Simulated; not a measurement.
# Ta3Al: from a guess to a relaxed structure, part 2 of 2

Where does this trial cell of Ta3Al go when cell and atoms are let free?

DFT PBE, scalar-relativistic, plane waves, PAW. Earlier steps stand in the parts before.

**4. Relaxation on the finer mesh**

The end of the coarse run is made exact in the group found at a tolerance of 0.06 Å and reduced to its primitive cell.

input.yaml reads:

```yaml
crystal:
  lattice:
    - [4.5834884127, 0.0, 0.0]
    - [-2.2917442063, 3.9694174033, 0.0]
    - [0.0, 0.0, 4.8934570823]
  atoms:
    - { symbol: Ta, position: [0.3333333333, 0.6666666667, 0.0] }
    - { symbol: Ta, position: [0.6666666667, 0.3333333333, 0.0] }
    - { symbol: Ta, position: [0.0, 0.0, 0.5] }
    - { symbol: Al, position: [0.0, 0.0, 0.0] }
basis:
  ecutwfc: 420
kpoints:
  mp_grid: { grid: [12, 12, 10] }
hamiltonian:
  xc: pbe
scf:
  occupations: { method: gaussian, width: 0.1 }
output:
  forces: true
  stress: true
  eigenvalues: true
  write_density: true
  write_potential: true
  elf: true
  volumetric_format: npy
relax:
  adjacent_minimum: "off"
  f_tol: 0.01
  max_steps: 80
  cell: { stress_tol: 0.05 }
```

Launch:

```bash
$ dft run input.yaml --threads 1 --pin off --max-ram 2560MiB --backend cpu --events-out ev --progress --plain --runs-dir out
```

Output:

```text
Warning: RAYON_NUM_THREADS=1 ignored (pool sized by the plan → 1); use --threads N
Engine: dft, x86_64-unknown-linux-gnu
Pseudopotentials: kind: paw
Pseudopotential: Ta, paw, valence charge 13, recommended cutoff 420 eV (normal), Ta.paw
Pseudopotential: Al, paw, valence charge 3, recommended cutoff 420 eV (normal), Al.paw
Functional definition: PBE
  parameter kappa = 0.804
  parameter beta = 0.06672455060314922
  exchange = pbe_x(kappa = kappa, mu = beta*pi^2/3)
  correlation = pbe_c(beta = beta)
Crystal: 4 atoms, lattice volume = 89.030 Å³
Basis set: ecut = 420 eV, 1739 PW (Γ), exchange–correlation on 64×64×72 points (8 copies of the dense FFT grid, shifted against one another)
Bands: 26, of which v1, the nominal top of the filled ones, is band 21 counted from 1 (20 counted from 0)
Symmetry: 24 space group operations
Space group: P6/mmm (ITA 191), of the structure as read, at distance tolerance 4.5e-5 Å
k-points: 114 of 1440
Non-local potential: Ta, projectors of the file, l = 0: 3, l = 1: 2, l = 2: 2, l = 3: 1
Non-local potential: Al, projectors of the file, l = 0: 2, l = 1: 2, l = 2: 1
PAW form: soft (Blöchl's): semilocal exchange-correlation on the pseudo side does not see the compensation charge
PAW one-centre angular grid: Ta, 590 points (default); XC on 64 Gauss nodes
PAW one-centre angular grid: Al, 110 points (default); XC on 64 Gauss nodes
Initial density: superposition of atomic densities (neutral atoms: chi_scale 0, normalization atom), corrected by the library's trained network
Initial wavefunctions: pseudopotential atomic-orbital guess
Functional: x = pbe(κ = 0.804, μ = 0.2195149727645171), c = pbe(β = 0.06672455060314922)
SCF iter   1: F=—  HF=-30328.810295 eV  |F-HF|=—  |Δ(HF+E_count)|=         —  Δρ=7.89e-3  dr2=1.23e-1  ethr=1.77e-3  ⟨swp⟩=5.4  Hψ=12757  notcnv=0
preconditioner: auto → Kerker (q_TF=auto, 2.407 Å⁻¹)  [metal: Δε(μ)=0.009 eV  Ē_g=3.700 eV  σ=0.100 eV  W_gap=0.05  n_scr=20 (ndim 8)  ℏωp=16.7 eV  f_vac=0.000  D(μ)=6.27/eV (n_scr^D=70)]
SCF iter   2: F=—  HF=-30328.799528 eV  |F-HF|=—  |Δ(HF+E_count)|=   1.08e-2  Δρ=3.96e-3  dr2=2.79e-2  ethr=2.94e-4  ⟨swp⟩=1.0  Hψ=3881  notcnv=0
SCF iter   3: F=—  HF=-30328.796899 eV  |F-HF|=—  |Δ(HF+E_count)|=   2.63e-3  Δρ=5.63e-4  dr2=1.64e-4  ethr=6.65e-5  ⟨swp⟩=1.6  Hψ=3078  notcnv=0
SCF iter   4: F=—  HF=-30328.796961 eV  |F-HF|=—  |Δ(HF+E_count)|=   6.25e-5  Δρ=9.80e-5  dr2=1.13e-5  ethr=3.89e-7  ⟨swp⟩=2.0  Hψ=3982  notcnv=0
SCF iter   5: F=—  HF=-30328.796948 eV  |F-HF|=—  |Δ(HF+E_count)|=   1.29e-5  Δρ=1.66e-5  dr2=1.57e-7  ethr=2.70e-8  ⟨swp⟩=2.3  Hψ=4326  notcnv=0
SCF iter   6: F=-30328.796949 eV  HF=-30328.796949 eV  |F-HF|=3.03e-9  |Δ(HF+E_count)|=   9.50e-8  Δρ=3.21e-6  dr2=8.69e-9  ethr=2.38e-10  ⟨swp⟩=10.5  Hψ=20229  notcnv=0
SCF 1 converged in 6 iterations: F = -30328.796949 eV  dr2 = 8.69e-9
relax step   1: F+E_penalty+E_count = -30328.79694852 eV  Δ(F+E_penalty+E_count) = +0.000e0 eV  max|allowed force component| = 3.701e-17 eV/Å  Δτ_max = 0.0000 Å  P = +0.193 GPa  Ω = 89.030 Å³  (6 SCF iters, dr2 threshold 1.00e-7 eV, accepted)
Crystal: 4 atoms, lattice volume = 89.289 Å³
Initial density: handed on by an earlier stage of this run
Initial wavefunctions: those handed on with the density
iter 1 solved again at ethr=1.11e-6 eV; its pass at ethr=3.10e-3 eV (dr2=4.65e-4 eV) is discarded
SCF iter   1: F=—  HF=-30328.796997 eV  |F-HF|=—  |Δ(HF+E_count)|=         —  Δρ=3.54e-4  dr2=4.61e-4  ethr=1.11e-6  ⟨swp⟩=3.0  Hψ=15511  notcnv=0
preconditioner: auto → Kerker (q_TF=auto, 2.406 Å⁻¹)  [metal: Δε(μ)=0.002 eV  Ē_g=3.661 eV  σ=0.100 eV  W_gap=0.01  n_scr=20 (ndim 8)  ℏωp=16.7 eV  f_vac=0.000  D(μ)=6.21/eV (n_scr^D=70)]
SCF iter   2: F=—  HF=-30328.796961 eV  |F-HF|=—  |Δ(HF+E_count)|=   3.55e-5  Δρ=1.71e-4  dr2=1.01e-4  ethr=1.10e-6  ⟨swp⟩=1.0  Hψ=2965  notcnv=0
SCF iter   3: F=—  HF=-30328.796933 eV  |F-HF|=—  |Δ(HF+E_count)|=   2.82e-5  Δρ=3.50e-5  dr2=3.03e-6  ethr=2.40e-7  ⟨swp⟩=1.4  Hψ=3034  notcnv=0
SCF iter   4: F=—  HF=-30328.796932 eV  |F-HF|=—  |Δ(HF+E_count)|=   9.51e-7  Δρ=9.83e-6  dr2=2.06e-7  ethr=7.21e-9  ⟨swp⟩=2.0  Hψ=3582  notcnv=0
iter 5 did not close the SCF: its close was put off for the readings that it lacked (scf_convergence_deferred on its scf_iter line)
SCF iter   5: F=-30328.796932 eV  HF=-30328.796932 eV  |F-HF|=2.58e-10  |Δ(HF+E_count)|=   3.30e-8  Δρ=2.85e-6  dr2=8.90e-9  ethr=4.90e-10  ⟨swp⟩=2.0  Hψ=3699  notcnv=0
SCF iter   6: F=-30328.796932 eV  HF=-30328.796932 eV  |F-HF|=3.97e-10  |Δ(HF+E_count)|=  5.82e-10  Δρ=5.94e-7  dr2=7.84e-10  ethr=2.12e-11  ⟨swp⟩=6.0  Hψ=16425  notcnv=0
SCF 2 converged in 6 iterations: F = -30328.796932 eV  dr2 = 7.84e-10
relax step   2: F+E_penalty+E_count = -30328.79693228 eV  Δ(F+E_penalty+E_count) = +1.624e-5 eV  max|allowed force component| = 1.469e-16 eV/Å  Δτ_max = 0.0000 Å  P = -0.130 GPa  Ω = 89.289 Å³  energy of the carried Pulay correction = -7.030e-5 eV  (6 SCF iters, dr2 threshold 1.21e-7 eV, accepted)
Crystal: 4 atoms, lattice volume = 89.185 Å³
iter 1 solved again at ethr=1.58e-7 eV; its pass at ethr=3.10e-3 eV (dr2=6.63e-5 eV) is discarded
SCF iter   1: F=—  HF=-30328.797023 eV  |F-HF|=—  |Δ(HF+E_count)|=         —  Δρ=1.34e-4  dr2=6.60e-5  ethr=1.58e-7  ⟨swp⟩=3.0  Hψ=15554  notcnv=0
preconditioner: auto → Kerker (q_TF=auto, 2.406 Å⁻¹)  [metal: Δε(μ)=0.002 eV  Ē_g=3.668 eV  σ=0.100 eV  W_gap=0.01  n_scr=20 (ndim 8)  ℏωp=16.7 eV  f_vac=0.000  D(μ)=6.21/eV (n_scr^D=70)]
SCF iter   2: F=—  HF=-30328.797009 eV  |F-HF|=—  |Δ(HF+E_count)|=   1.45e-5  Δρ=6.52e-5  dr2=1.48e-5  ethr=1.57e-7  ⟨swp⟩=1.0  Hψ=2966  notcnv=0
SCF iter   3: F=—  HF=-30328.797003 eV  |F-HF|=—  |Δ(HF+E_count)|=   5.17e-6  Δρ=1.36e-5  dr2=4.67e-7  ethr=3.53e-8  ⟨swp⟩=1.4  Hψ=3044  notcnv=0
iter 4 did not close the SCF: its close was put off for the readings that it lacked (scf_convergence_deferred on its scf_iter line)
SCF iter   4: F=-30328.797003 eV  HF=-30328.797003 eV  |F-HF|=1.86e-8  |Δ(HF+E_count)|=   1.52e-7  Δρ=3.89e-6  dr2=3.11e-8  ethr=1.11e-9  ⟨swp⟩=2.1  Hψ=3666  notcnv=0
iter 5 did not close the SCF: its close was put off for the readings that it lacked (scf_convergence_deferred on its scf_iter line)
SCF iter   5: F=-30328.797003 eV  HF=-30328.797003 eV  |F-HF|=1.46e-11  |Δ(HF+E_count)|=   4.71e-9  Δρ=1.15e-6  dr2=1.40e-9  ethr=7.39e-11  ⟨swp⟩=2.0  Hψ=3726  notcnv=0
SCF iter   6: F=-30328.797003 eV  HF=-30328.797003 eV  |F-HF|=5.82e-11  |Δ(HF+E_count)|=  1.42e-10  Δρ=2.31e-7  dr2=1.18e-10  ethr=3.33e-12  ⟨swp⟩=5.5  Hψ=15709  notcnv=0
SCF 3 converged in 6 iterations: F = -30328.797003 eV  dr2 = 1.18e-10
relax step   3: F+E_penalty+E_count = -30328.79700334 eV  Δ(F+E_penalty+E_count) = -7.106e-5 eV  max|allowed force component| = 2.313e-17 eV/Å  Δτ_max = 0.0000 Å  P = -0.001 GPa  Ω = 89.185 Å³  energy of the carried Pulay correction = -4.203e-5 eV  (6 SCF iters, dr2 threshold 4.79e-8 eV, accepted)
Initial wavefunctions: pseudopotential atomic-orbital guess (no wavefunctions were taken with the density)
iter 1 solved again at ethr=8.48e-8 eV; its pass at ethr=3.10e-3 eV (dr2=3.56e-5 eV) is discarded
SCF iter   1: F=—  HF=-30328.797037 eV  |F-HF|=—  |Δ(HF+E_count)|=         —  Δρ=6.31e-5  dr2=7.48e-8  ethr=8.48e-8  ⟨swp⟩=3.3  Hψ=20524  notcnv=0
preconditioner: auto → Kerker (q_TF=auto, 2.406 Å⁻¹)  [metal: Δε(μ)=0.002 eV  Ē_g=3.667 eV  σ=0.100 eV  W_gap=0.01  n_scr=20 (ndim 8)  ℏωp=16.7 eV  f_vac=0.000  D(μ)=6.21/eV (n_scr^D=70)]
SCF iter   2: F=—  HF=-30328.797040 eV  |F-HF|=—  |Δ(HF+E_count)|=   3.62e-6  Δρ=3.19e-5  dr2=1.91e-8  ethr=1.78e-10  ⟨swp⟩=2.5  Hψ=5530  notcnv=0
SCF iter   3: F=—  HF=-30328.797046 eV  |F-HF|=—  |Δ(HF+E_count)|=   5.17e-6  Δρ=8.55e-7  dr2=5.79e-11  ethr=4.54e-11  ⟨swp⟩=1.0  Hψ=2964  notcnv=0
iter 4 did not close the SCF: its close was put off for the readings that it lacked (scf_convergence_deferred on its scf_iter line)
SCF iter   4: F=-30328.797046 eV  HF=-30328.797046 eV  |F-HF|=7.28e-12  |Δ(HF+E_count)|=   2.96e-9  Δρ=1.83e-7  dr2=1.13e-11  ethr=1.00e-12  ⟨swp⟩=1.9  Hψ=3565  notcnv=0
iter 5 did not close the SCF: its close was put off for the readings that it lacked (scf_convergence_deferred on its scf_iter line)
SCF iter   5: F=-30328.797046 eV  HF=-30328.797046 eV  |F-HF|=0.00e0  |Δ(HF+E_count)|=  1.46e-11  Δρ=2.29e-8  dr2=4.77e-13  ethr=1.00e-12  ⟨swp⟩=1.0  Hψ=2964  notcnv=0
iter 6 did not close the SCF: its close was put off for the readings that it lacked (scf_convergence_deferred on its scf_iter line)
SCF iter   6: F=-30328.797046 eV  HF=-30328.797046 eV  |F-HF|=7.28e-12  |Δ(HF+E_count)|=  3.64e-12  Δρ=7.93e-9  dr2=7.18e-14  ethr=1.00e-12  ⟨swp⟩=1.0  Hψ=2964  notcnv=0
iter 7 did not close the SCF: its close was put off for the readings that it lacked (scf_convergence_deferred on its scf_iter line)
SCF iter   7: F=-30328.797046 eV  HF=-30328.797046 eV  |F-HF|=7.28e-12  |Δ(HF+E_count)|=  1.09e-11  Δρ=1.76e-9  dr2=5.67e-15  ethr=1.00e-12  ⟨swp⟩=1.0  Hψ=2964  notcnv=0
SCF iter   8: F=-30328.797046 eV  HF=-30328.797046 eV  |F-HF|=0.00e0  |Δ(HF+E_count)|=    0.00e0  Δρ=9.02e-10  dr2=8.53e-16  ethr=1.00e-12  ⟨swp⟩=3.0  Hψ=8317  notcnv=0
SCF 4 converged in 8 iterations: F = -30328.797046 eV  dr2 = 8.53e-16
relax step   4: F+E_penalty+E_count = -30328.79704565 eV  Δ(F+E_penalty+E_count) = -4.231e-5 eV  max|allowed force component| = 2.544e-17 eV/Å  Δτ_max = 0.0000 Å  P = -0.000 GPa  Ω = 89.185 Å³  stress off target by 4.61e-3 GPa  SCF on the basis re-selected at this cell (its energy is not comparable with the rows above)  (8 SCF iters)
basis re-selected at this cell: Δ(F+E_penalty+E_count) = -4.231e-5 eV, ΔP = +0.001 GPa vs the last step (what re-selecting the basis moved, of the pressure what is left beyond the Pulay correction that the steps carried, after the strain that the cell walked since its last selection, with what the two solves' SCF thresholds leave and, on support functions, any second-order correction that the steps lacked; it is no measure of the basis error at this ecutwfc). This SCF's stress stands 4.61e-3 GPa from its target on what of the cell is left free (relax.cell.stress_tol is 5.00e-2 GPa) and its largest allowed force component is 2.54e-17 eV/Å (relax.f_tol is 1.00e-2 eV/Å): within both
SCF converged after 8 iterations
Free energy (F): -30328.797046 eV
Harris-Foulkes:  -30328.797046 eV  (|F-HF|=0.00e0)
Internal energy: -30328.766005 eV  (E = F + TS)
E sigma→0 (E₀):  -30328.781525 eV
Entropy (-TS):   -0.031041 eV (-7.760 meV/atom)
Fermi energy:    12.051847 eV
--- Per-component energies (eV) ---
  E_band       = -566.646893
  E_kinetic    = 1115.966397
  E_local      = -2709.545834  (includes V_loc(G=0)·N_el)
  E_nonlocal   = 56.362734
  E_hartree    = 973.904180
  E_xc         = -690.679085
  E_vxc        = -635.005770  (∫ρ·V_xc dr)
  E_paw        = -25657.489074  (= ΣΔE_a)
  E_vpaw       = -342.233236  (= ΣTr[D̂ρ^β])
  E_aug_tail   = 0.000458  (compensation charges beyond the density's cutoff)
  E_ewald      = -3417.285781
  E_smearing   = -0.031041  (= −TS)
  E_closure    = 0.000000  (closes the sum)
  Σ components = -30328.797046   (vs F -30328.797046, Δ=0.00e0)
--- Forces (eV/Å), atoms counted from 1 ---
  atom   1  Ta    -0.00000000     0.00000000     0.00000000
  atom   2  Ta     0.00000000    -0.00000000    -0.00000000
  atom   3  Ta    -0.00000000    -0.00000000     0.00000000
  atom   4  Al     0.00000000    -0.00000000     0.00000000
  max |Σ_I F_I| component: 9.25e-18 eV/Å
--- Stress (GPa, compression-positive) ---
        0.002004       0.000000      -0.000000
        0.000000       0.002004       0.000000
       -0.000000       0.000000      -0.004611
  P = ⅓ Tr σ = -0.0002 GPa (-0.002 kbar)
--- Band table (eV; the first three rows and the last of 114) ---
  k-point 0: bands = ["-56.6360", "-55.6014", "-55.4106", "-23.1528", "-23.1528", "-22.8805", "-22.5833", "-22.5833", "-22.2178", "-21.9541", "-21.5727", "-21.5727", "3.5749", "8.9951", "9.5451", "9.5451", "11.3963", "11.3963", "11.6284", "11.6284", "11.7465", "11.7580", "11.8379", "11.8379", "13.1235", "13.1235"]
  k-point 1: bands = ["-56.6359", "-55.6015", "-55.4106", "-23.1527", "-23.1527", "-22.8806", "-22.5833", "-22.5833", "-22.2187", "-21.9542", "-21.5728", "-21.5728", "3.6391", "8.9779", "9.4595", "9.4595", "11.0754", "11.3413", "11.3413", "11.5619", "11.5619", "12.1265", "12.1265", "12.3057", "13.1736", "13.1736"]
  k-point 2: bands = ["-56.6359", "-55.6015", "-55.4106", "-23.1525", "-23.1525", "-22.8808", "-22.5833", "-22.5833", "-22.2209", "-21.9544", "-21.5730", "-21.5730", "3.8211", "8.8229", "9.2770", "9.2770", "10.5787", "11.0226", "11.0226", "11.9809", "11.9809", "12.4154", "12.4154", "12.5592", "13.3457", "13.3457"]
  k-point 113: bands = ["-56.6357", "-55.5068", "-55.5068", "-23.1564", "-23.1564", "-22.9054", "-22.7003", "-22.0900", "-22.0900", "-22.0863", "-22.0863", "-21.4151", "6.4071", "7.8175", "8.4464", "8.4464", "10.6999", "10.6999", "11.1334", "11.1334", "11.9195", "11.9205", "12.6796", "12.6796", "13.3609", "13.3609"]
--- Relaxed structure (3 steps of the walk, 3 accepted, 1 SCFs on fresh bases) ---
  F+E_penalty+E_count = -30328.79704565 eV   max|allowed force component| = 2.544e-17 eV/Å   (the final SCF, on the basis selected at the relaxed cell)
  cell:  # Å, volume = 89.1848 Å³
    - [4.586570183033771, -2.8886983506212576e-11, 5.663759533650931e-31]
    - [-2.2932850914918688, 3.9720862947619318, -7.787916524964884e-20]
    - [0.0, -9.600863654044071e-20, 4.895355513831382]
  atoms:
    - { symbol: Ta, position: [0.33333333333333326, 0.6666666666666666, 5.567141245494354e-35] }
    - { symbol: Ta, position: [0.6666666666666665, 0.33333333333333326, -5.115751414778595e-35] }
    - { symbol: Ta, position: [-2.1064858766735392e-35, 0.0, 0.49999999999999983] }
    - { symbol: Al, position: [-1.0462115031549921e-35, -9.981816530225795e-36, -3.622271631530685e-71] }
```

Run time: 83 s. Hardware: 1 thread of AMD EPYC (Zen 3), shared host; peak memory 0.53 GiB.

Relaxation path:

```csv
step,E - E(step 1) (eV/cell),largest force component (eV/Å),pressure (GPa),volume (Å³)
1,0.0000,0.0000,0.19,89.03
2,0.0000,0.0000,-0.13,89.29
3,-0.0001,0.0000,0.00,89.18
4,-0.0001,0.0000,0.00,89.18
```

Step 1 is the start. Step 4 repeats the geometry before it on a plane-wave basis chosen anew for that cell, so its energy need not be comparable with the rows above.

|  | before | after | change |
| --- | --- | --- | --- |
| a (Å) | 4.583 | 4.587 | +0.1 % |
| b (Å) | 4.583 | 4.587 | +0.1 % |
| c (Å) | 4.893 | 4.895 | 0.0 % |
| volume (Å³/atom) | 22.26 | 22.30 | +0.2 % |
| shortest distance (Å) | 2.447 | 2.448 | 0.0 % |
| space group (0.01 Å) | P6/mmm | P6/mmm | same |

The run keeps the 24 symmetry operations of the start, so it could not have lowered the symmetry.

Density in a lattice plane of the grid's cell (edges 4.59 and 4.59 Å, at 0.000 of the third edge), which holds Ta and Al.

Ten even steps from '0' (0.07 e/Å³) to '9' (4.39 e/Å³):
```
000000000001100000000000
000000001122110000000000
000000123454321000000000
000001357887531000000000
000013689999631000000000
000136998898521000000000
001258987997410000000000
001369999974210000111000
001368998642100112222110
001245654311011345654210
001122221100124689986310
000011100001247999996310
000000000001479978985210
000000000012589889963100
000000000013699998631000
000000000013578875310000
000000000012345432100000
000000000001122110000000
000000000000110000000000
000000000000000000000000
```
Columns run along the first of these edges and rows up along the second, over one cell in 24 and 20 even steps from the bottom left corner. Atoms in the plane (fractional): Ta at (0.33, 0.67), Ta at (0.67, 0.33), Al at (1.00, 1.00).

ELF in the same plane.

Ten even steps from '0' (0.02) to '9' (0.70):
```
100367765444444567762001
013666444455543456752000
356653357888753346764211
777534689999974346776545
875347996579974357877677
764479841159964467766667
653599510379744565443456
544799645798544543333334
444799999975444445665434
444689998644444689998644
443456654444457999999744
543333334544589754699744
665434456544797301599535
776666776446995114897446
877677875347997569974357
754567764347999998643577
311246764335788875335665
000025765434555444466631
110026776544444456776300
210047876554445567874001
```
Columns run along the first of these edges and rows up along the second, over one cell in 24 and 20 even steps from the bottom left corner. Atoms in the plane (fractional): Ta at (0.33, 0.67), Ta at (0.67, 0.33), Al at (1.00, 1.00).

Both are smooth fields of the valence electrons: close to the nuclei they are not physical.

The highest ELF values outside the cores: 0.65 beside Al, off the lines to its neighbours, 1.1 Å from Al.

**5. A run with other settings**

input.yaml reads:

```yaml
crystal:
  lattice:
    - [4.586570183, 0.0, 0.0]
    - [-2.2932850915, 3.9720862948, 0.0]
    - [0.0, 0.0, 4.8953555138]
  atoms:
    - { symbol: Ta, position: [0.3333333333, 0.6666666667, 0.0] }
    - { symbol: Ta, position: [0.6666666667, 0.3333333333, 0.0] }
    - { symbol: Ta, position: [0.0, 0.0, 0.5] }
    - { symbol: Al, position: [0.0, 0.0, 0.0] }
basis:
  ecutwfc: 420
kpoints:
  mp_grid: { grid: [12, 12, 10] }
hamiltonian:
  xc: pbe
  hubbard: { sites: [{ species: Ta, l: d, u_eff: 40.0 }] }
scf:
  occupations: { method: gaussian, width: 0.1 }
  max_iter: 75
output:
  forces: true
  eigenvalues: true
  stress: true
```

Launch:

```bash
$ dft run input.yaml --threads 1 --pin off --max-ram 2560MiB --backend cpu --events-out ev --progress --plain --runs-dir out
```

Output, cut to the lines that bear on the results:

```text
Warning: RAYON_NUM_THREADS=1 ignored (pool sized by the plan → 1); use --threads N
Ta: projections on atomic orbitals take those of the free atom [Kr 4d10 4f14] 5s2 5p6 5d3 6s2, of charge +0.00 (hamiltonian.pseudopotentials.projection_atoms); the dataset's partial waves leave at most 6.0e-5 of an orbital's norm unspanned inside its sphere
Al: projections on atomic orbitals take those of the free atom [Ne] 3s2 3p1, of charge +0.00 (hamiltonian.pseudopotentials.projection_atoms); the dataset's partial waves leave at most 3.3e-8 of an orbital's norm unspanned inside its sphere
[...]
Pseudopotentials: kind: paw
Pseudopotential: Ta, paw, valence charge 13, recommended cutoff 420 eV (normal), Ta.paw
Pseudopotential: Al, paw, valence charge 3, recommended cutoff 420 eV (normal), Al.paw
Functional definition: PBE
[...]
Crystal: 4 atoms, lattice volume = 89.185 Å³
[...]
SCF iter  13: F=-30263.585516 eV  HF=-30263.585517 eV  |F-HF|=3.78e-8  |Δ(HF+E_count)|=   1.06e-7  Δρ=6.06e-6  dr2=6.80e-8  ethr=2.38e-10  ⟨swp⟩=26.3  Hψ=32398  notcnv=0
[...]
SCF converged after 13 iterations
Free energy (F): -30263.585516 eV
[...]
E sigma→0 (E₀):  -30263.579849 eV
Entropy (-TS):   -0.011335 eV (-2.834 meV/atom)
Fermi energy:    16.835028 eV
[...]
--- Forces (eV/Å), atoms counted from 1 ---
  atom   1  Ta    -0.00000000     0.00000000    -0.00000000
  atom   2  Ta     0.00000000    -0.00000000     0.00000000
  atom   3  Ta     0.00000000     0.00000000     0.00000000
  atom   4  Al     0.00000000    -0.00000000     0.00000000
[...]
--- Stress (GPa, compression-positive) ---
      111.309218      -0.000000      -0.000000
       -0.000000     111.309218       0.000000
       -0.000000       0.000000     116.663784
  P = ⅓ Tr σ = 113.0941 GPa (1130.941 kbar)
--- Band table (eV; the first three rows and the last of 114) ---
[... band rows left out ...]
[...]
Occupation matrices written to <dir>
```

Run time: 52 s. Hardware: 1 thread of AMD EPYC (Zen 3), shared host; peak memory 0.71 GiB.

**6. Can this result be trusted?**

The program finished normally, with warnings (filled band counts differ across k points). It gives a pressure of 113 GPa, far from the sound run.

The suspect setting: hamiltonian.hubbard.sites is [{species: Ta, l: d, u_eff: 40.0}]. The Hubbard parameter is far from any physical value.

The way back: delete hamiltonian.hubbard.sites.

| run | ending | energy change | pressure (GPa) | gap (eV) | force (eV/Å) | cycles | time |
| --- | --- | --- | --- | --- | --- | --- | --- |
| step 4 | converged | 0 | 0.0 | 0.00 | 0.00 | - | 83 s |
| altered | converged | +16.30 eV/atom (U changed: no physical gain or loss) | 113.1 | 0.00 | 0.00 | 13 | 52 s |

Changing the Hubbard U moves the energy by +16.30 eV/atom, and the pressure goes from 0.0 to 113.1 GPa. The U term adds an energy of its own, so the shift says nothing about which run is better.

**7. Results**

This closing draws on all 2 parts. Changes of volume or cell count from the first structure of part 1.

| quantity | value |
| --- | --- |
| symmetry at the end (tolerance 0.05 Å) | space group P6/mmm (No. 191) |
| conventional cell | a = 4.587 Å, b = 4.587 Å, c = 4.895 Å, α = 90.00°, β = 90.00°, γ = 120.00° |
| volume | 22.30 Å³/atom |
| energy over the elements | +1.37 eV/atom |
| gap on the mesh | none (metal) |

In words: The space group P6/mmm (No. 191) is kept, and the volume per atom grows by 30.9 % from the first guess. With a positive formation energy it can't be a ground state. No finished test with a distortion of lower symmetry is shown, so the end may be a saddle point. Spin-orbit coupling is left out for Ta.
